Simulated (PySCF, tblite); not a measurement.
**C4H12BNO4SSi, a cluster of ions as drawn: infrared bands, interaction energy, NMR shifts and core binding energies**

Aim: the infrared bands, interaction energy, NMR shifts and core binding energies of `Cc1csc[n+]1[SiH3]` with `O[B-](O)(O)O`.

Computed with tblite 0.8.0 and PySCF 2.14.0; each step states its level. No surroundings beyond the atoms listed, unless a continuum is named. Atoms count from 0, parts from 1.

## 1. The system as given

24 atoms, charge 0, multiplicity 1; geometry: rigid parts in contact. Parts: 1 = atoms 0–14, `Cc1csc[n+]1[SiH3]`, charge 1; 2 = atoms 15–23, `O[B-](O)(O)O`, charge -1.

## 2. Docking the parts with GFN1-xTB

What the job is given:

```
{"job": {"kind": "dock", "xc": "GFN1-xTB", "basis": "xTB"}, "charge": 0, "multiplicity": 1, "parts": [{"atoms": "0-14", "charge": 1, "multiplicity": 1}, {"atoms": "15-23", "charge": -1, "multiplicity": 1}]}
C     -0.376619    -0.702236     1.600734
C     -0.569064    -0.630935     0.124276
C     -1.398385    -1.375199    -0.643147
S     -1.260304    -0.955464    -2.298289
C     -0.101673     0.200028    -1.921678
N      0.174308     0.277003    -0.623497
Si     1.376184     1.487818     0.104513
H     -1.190914    -1.257193     2.063880
H      0.563507    -1.206348     1.835193
H     -0.346311     0.301242     2.032978
H     -2.078903    -2.145361    -0.321800
H      0.378213     0.827494    -2.657887
H      1.966282     2.112159    -1.062209
H      0.562136     2.387286     0.895871
H      2.301541     0.679705     0.871061
O      0.957319     1.453137     4.374040
B      1.991676     2.515275     4.126866
O      1.486183     3.895264     4.443264
O      2.354869     2.479405     2.668886
O      3.165683     2.234487     5.021576
H      0.435583     1.435908     3.570167
H      1.639400     3.996442     5.383987
H      2.666340     3.365455     2.477876
H      3.197067     1.278540     5.082370
```

Level: GFN1-xTB search for minima from random contacts, gas phase.

The run is started by

```
$ OMP_NUM_THREADS=1 python cluster_run.py task.json out
```

This one command runs all jobs of the session in turn.

Standard output:

```text
step      E/eV     max force
  0   -1196.58529    2.458
  1   -1196.74620    2.011
  2   -1197.17671    1.458
  3   -1197.61849    1.909
  4   -1197.09634    1.998
  5   -1196.65185    2.163
  6   -1197.18482    1.444
  7   -1197.74598    1.876
  8   -1197.17074    2.000
  9   -1196.67146    1.867
 10   -1197.20476    1.413
 11   -1197.78599    1.791
 12   -1197.20324    1.784
 13   -1196.66791    2.021
 14   -1197.22177    1.453
 15   -1197.80557    1.917
 16   -1197.18961    2.124
 17   -1196.43484    4.102
 18   -1197.16862    2.124
 19   -1197.83030    1.778
 20   -1197.22115    1.575
 21   -1193.65366   14.355
 22   -1196.06477    6.205
 23   -1196.45101    2.606
 24   -1195.88790    3.584
 25   -1196.78504    1.863
 26   -1197.38426    1.554
 27   -1197.97518    2.416
 28   -1197.94845    6.487
 29   -1197.54573    5.080
 30   -1198.09339    5.794
 31   -1198.48495    6.366
 32   -1198.91629    5.421
 33   -1199.18132   10.675
 34   -1199.67533    3.033
 35   -1199.76363    1.546
 36   -1199.91623    1.350
 37   -1200.09199    1.575
 38   -1200.18570    0.851
 39   -1200.24185    0.711
 40   -1200.30575    0.799
 41   -1200.38298    1.128
 42   -1200.46192    0.977
 43   -1200.51534    0.686
 44   -1200.54743    0.559
 45   -1200.57583    0.594
 46   -1200.59239    0.866
 47   -1200.61756    0.454
 48   -1200.63854    0.398
 49   -1200.65428    0.452
 50   -1200.66814    0.403
 51   -1200.68063    0.304
 52   -1200.68913    0.358
 53   -1200.69690    0.361
 54   -1200.70545    0.331
 55   -1200.71320    0.320
 56   -1200.71906    0.195
 57   -1200.72409    0.181
 58   -1200.72994    0.232
 59   -1200.73748    0.297
 60   -1200.74522    0.274
 61   -1200.75124    0.420
 62   -1200.75553    0.175
 63   -1200.75914    0.215
 64   -1200.76224    0.127
 65   -1200.76452    0.120
 66   -1200.76627    0.124
 67   -1200.76875    0.212
 68   -1200.77252    0.263
 69   -1200.77525    0.226
 70   -1200.77784    0.156
 71   -1200.78062    0.118
 72   -1200.78275    0.131
 73   -1200.78480    0.161
 74   -1200.78690    0.147
 75   -1200.78916    0.113
 76   -1200.79185    0.132
 77   -1200.79500    0.165
 78   -1200.79827    0.179
 79   -1200.80079    0.116
 80   -1200.80218    0.104
 81   -1200.80345    0.103
 82   -1200.80559    0.185
 83   -1200.80863    0.231
 84   -1200.81169    0.183
 85   -1200.81401    0.096
 86   -1200.81524    0.150
 87   -1200.81619    0.109
 88   -1200.81722    0.095
 89   -1200.81851    0.062
 90   -1200.81924    0.056
 91   -1200.82032    0.071
 92   -1200.82149    0.071
 93   -1200.82278    0.069
 94   -1200.82385    0.069
 95   -1200.82480    0.072
 96   -1200.82576    0.065
 97   -1200.82694    0.068
 98   -1200.82830    0.077
 99   -1200.82968    0.081
100   -1200.83097    0.075
101   -1200.83225    0.077
102   -1200.83358    0.085
103   -1200.83503    0.100
104   -1200.83640    0.077
105   -1200.83746    0.064
106   -1200.83821    0.055
107   -1200.83879    0.062
108   -1200.83938    0.050
109   -1200.84002    0.057
110   -1200.84065    0.053
111   -1200.84130    0.069
112   -1200.84189    0.062
113   -1200.84233    0.050
114   -1200.84264    0.039
115   -1200.84293    0.045
116   -1200.84333    0.066
117   -1200.84391    0.070
118   -1200.84459    0.082
119   -1200.84516    0.064
120   -1200.84552    0.051
121   -1200.84577    0.047
122   -1200.84601    0.044
123   -1200.84639    0.046
124   -1200.84670    0.038
125   -1200.84705    0.050
126   -1200.84749    0.056
127   -1200.84807    0.055
128   -1200.84875    0.062
129   -1200.84953    0.073
130   -1200.85051    0.076
131   -1200.85159    0.073
132   -1200.85288    0.091
133   -1200.85440    0.103
134   -1200.85659    0.121
135   -1200.85821    0.105
136   -1200.85951    0.081
137   -1200.86050    0.080
138   -1200.86187    0.072
139   -1200.86379    0.104
140   -1200.86598    0.114
141   -1200.86844    0.098
142   -1200.86993    0.169
143   -1200.87127    0.178
144   -1200.87370    0.084
145   -1200.87524    0.062
146   -1200.87737    0.092
147   -1200.87826    0.066
148   -1200.87912    0.114
149   -1200.87991    0.077
150   -1200.88068    0.058
151   -1200.88172    0.093
152   -1200.88275    0.087
153   -1200.88433    0.149
154   -1200.88623    0.124
155   -1200.88823    0.164
156   -1200.89014    0.100
157   -1200.89132    0.171
158   -1200.89316    0.085
159   -1200.89491    0.081
160   -1200.89586    0.085
161   -1200.89676    0.073
162   -1200.89764    0.080
163   -1200.89849    0.068
164   -1200.89946    0.101
165   -1200.90019    0.074
166   -1200.90102    0.058
167   -1200.90272    0.062
168   -1200.90380    0.075
169   -1200.90514    0.082
170   -1200.90626    0.112
171   -1200.90624    0.235
172   -1200.90864    0.072
173   -1200.90983    0.078
174   -1200.91212    0.072
175   -1200.91304    0.083
176   -1200.91426    0.090
177   -1200.91520    0.089
178   -1200.91613    0.079
179   -1200.91738    0.075
180   -1200.91898    0.089
181   -1200.92056    0.092
182   -1200.92225    0.092
183   -1200.92385    0.092
184   -1200.92524    0.081
185   -1200.92655    0.122
186   -1200.92789    0.140
187   -1200.92976    0.115
188   -1200.93148    0.078
189   -1200.93245    0.065
190   -1200.93329    0.071
191   -1200.93422    0.059
192   -1200.93485    0.064
193   -1200.93543    0.053
194   -1200.93612    0.059
195   -1200.93693    0.084
196   -1200.93785    0.116
197   -1200.93878    0.100
198   -1200.93970    0.055
199   -1200.94049    0.071
200   -1200.94165    0.087
201   -1200.94165    0.087
202   -1200.94919    0.124
203   -1200.95367    0.289
204   -1200.95571    0.160
205   -1200.95873    0.098
206   -1200.95996    0.277
207   -1200.96278    0.112
208   -1200.96354    0.223
209   -1200.96455    0.116
210   -1200.96440    0.204
211   -1200.96567    0.046
212   -1200.96552    0.089
213   -1200.96604    0.057
214   -1200.96598    0.071
215   -1200.96639    0.036
216   -1200.96635    0.076
217   -1200.96650    0.012

distinct minima (kcal/mol above the lowest): 0.00 1.47 2.33
binding energy -192.626 kcal/mol
```

Wall time 52 s (1 thread of Intel Xeon Platinum 8488C, shared host).

The steps of the relaxation:

| step | energy from step 0 (eV) | largest force (eV/Å) |
| --- | --- | --- |
| 0 | 0.0000 | 2.4576 |
| 9 | -0.0862 | 1.8663 |
| 18 | -0.5833 | 2.1239 |
| 27 | -1.3899 | 2.4159 |
| 36 | -3.3309 | 1.3501 |
| 45 | -3.9905 | 0.5946 |
| 54 | -4.1202 | 0.3310 |
| 63 | -4.1738 | 0.2148 |
| 72 | -4.1975 | 0.1313 |
| 81 | -4.2182 | 0.1039 |
| 90 | -4.2340 | 0.0558 |
| 99 | -4.2444 | 0.0805 |
| 108 | -4.2541 | 0.0505 |
| 117 | -4.2586 | 0.0700 |
| 126 | -4.2622 | 0.0561 |
| 135 | -4.2729 | 0.1049 |
| 144 | -4.2884 | 0.0841 |
| 153 | -4.2990 | 0.1487 |
| 162 | -4.3123 | 0.0801 |
| 171 | -4.3210 | 0.2351 |
| 180 | -4.3337 | 0.0885 |
| 189 | -4.3472 | 0.0644 |
| 198 | -4.3544 | 0.0552 |
| 207 | -4.3775 | 0.1118 |
| 216 | -4.3811 | 0.0767 |
| 217 | -4.3812 | 0.0122 |

Distances of close pairs at the start and the end, largest changes first:

```csv
bond,before (Å),after (Å),change (Å)
B16–O18,1.503,3.649,+2.146
Si6–O18,2.918,1.634,-1.285
N5–Si6,1.855,2.426,+0.571
B16–O19,1.503,1.362,-0.140
B16–O17,1.503,1.370,-0.134
O15–B16,1.503,1.378,-0.125
C4–N5,1.329,1.297,-0.033
S3–C4,1.679,1.709,+0.030
```

Bonds of the start that broke: N5–Si6, B16–O18.

Bonds that formed: Si6–O18.

Contacts between the parts in the structure taken on (a selection, picked against the atoms' radii; other short pairs can be missing):

```csv
atoms,distance (Å),kind (by distance and angle),angle (°)
Si6···O18,1.63,bonding distance,–
Si6···O15,2.73,tetrel bond,178
```

Minima and a leading contact of each: 0.00 kcal/mol, Si6···O18 1.63 Å (bond); 1.47 kcal/mol, Si6···O19 1.61 Å (bond); 2.33 kcal/mol, Si6···O19 1.62 Å (bond).

## 3. Infrared spectrum: GFN1-xTB

What the job is given:

```
{"job": {"kind": "ir", "xc": "GFN1-xTB", "basis": "xTB"}, "charge": 0, "multiplicity": 1, "parts": [{"atoms": "0-14", "charge": 1, "multiplicity": 1}, {"atoms": "15-23", "charge": -1, "multiplicity": 1}]}
C     -0.626488    -0.298272     2.068574
C     -0.587170    -0.526617     0.594046
C     -1.284275    -1.467176    -0.092118
S     -0.942950    -1.382856    -1.774341
C      0.120914    -0.083620    -1.456100
N      0.210526     0.253516    -0.207228
Si     1.620246     2.102063     0.487059
H     -1.330662    -0.981788     2.542538
H      0.363275    -0.451687     2.500358
H     -0.925967     0.728173     2.282514
H     -1.972092    -2.195196     0.302120
H      0.669724     0.409763    -2.241100
H      1.924892     1.977925    -0.927557
H      0.281815     2.594368     0.691936
H      2.148812     0.972278     1.220325
O      0.953666     2.281593     3.123030
B      1.788200     1.922101     4.158506
O      1.614681     2.498776     5.388819
O      2.597435     3.345350     0.897416
O      2.758744     0.989140     3.949432
H      0.356080     3.002085     3.327259
H      2.247302     2.183457     6.037359
H      3.111867     4.051590     1.257606
H      2.796727     0.729352     3.019778
```

With the program's defaults for keys left out, this is: GFN1-xTB harmonic vibrations, gas phase.

Standard output:

```text
mode    cm-1     km/mol
  1       8.7      0.36
  2      21.6      0.35
  3      34.5      0.64
  4      60.6      0.55
  5      74.4      0.91
  6      85.3      3.67
  7      97.8      8.71
  8     115.5     11.00
  9     137.3     18.04
 10     156.8      0.83
 11     208.7      1.22
 12     236.6    141.93
 13     247.4     30.26
 14     292.7    143.35
 15     336.5      8.96
 16     348.2    183.22
 17     386.1     12.10
 18     395.1     27.86
 19     435.6     37.57
 20     444.2     45.09
 21     487.8    226.79
 22     508.5     39.38
 23     552.0      0.09
 24     562.1      0.91
 25     603.7     12.21
 26     627.4    478.60
 27     685.0     31.43
 28     733.7      5.14
 29     769.6     12.40
 30     832.4    544.87
 31     848.5    379.99
 32     863.3    187.15
 33     868.4    202.05
 34     884.6      4.16
 35     898.5     16.19
 36     917.1    141.09
 37     938.1     90.85
 38     943.8    212.49
 39     957.4     55.57
 40     962.0     45.11
 41     973.5    198.06
 42    1001.0     56.24
 43    1011.9    115.85
 44    1021.5     23.29
 45    1117.0      2.44
 46    1184.3      0.03
 47    1310.0    724.45
 48    1325.7     23.04
 49    1349.7    683.61
 50    1379.3     30.52
 51    1443.4     16.61
 52    1449.6      6.10
 53    1457.3     84.01
 54    1577.3     43.67
 55    2190.3    357.74
 56    2206.8    126.91
 57    2253.0    244.28
 58    3033.8      7.67
 59    3073.3      3.27
 60    3087.3     10.11
 61    3167.8      0.03
 62    3179.0      1.88
 63    3587.0    211.60
 64    3706.6    104.76
 65    3707.9     43.93
 66    3851.4     81.03
```

It took 3.8 s on 1 thread of Intel Xeon Platinum 8488C, shared host; peak memory 0.19 GiB.

The strongest bands and the atoms that carry them:

```
cm⁻¹  km/mol                                   atoms
 627   478.6            B16 52 %, H23 21 %, O19 11 %
 832   544.9  H13 33 %, H14 24 %, Si6 14 %, O18 12 %
 848   380.0                      O18 28 %, Si6 20 %
1310   724.5                      B16 69 %, O15 12 %
1350   683.6            B16 72 %, O19 12 %, O17 10 %
2190   357.7                      H12 56 %, H14 37 %
```

Strongest bands of the parts alone (cm⁻¹, km/mol): part 1: 772 (464), 2249 (281), 2251 (279); part 2: 888 (782), 1090 (560), 1092 (558).

On forming the cluster at 298.15 K and 1 atm (harmonic, kcal/mol): zero-point energy +4.14, all enthalpy terms beyond the electronic energy +4.02, −TΔS +12.09.

(Continued in part 2 of 4.)
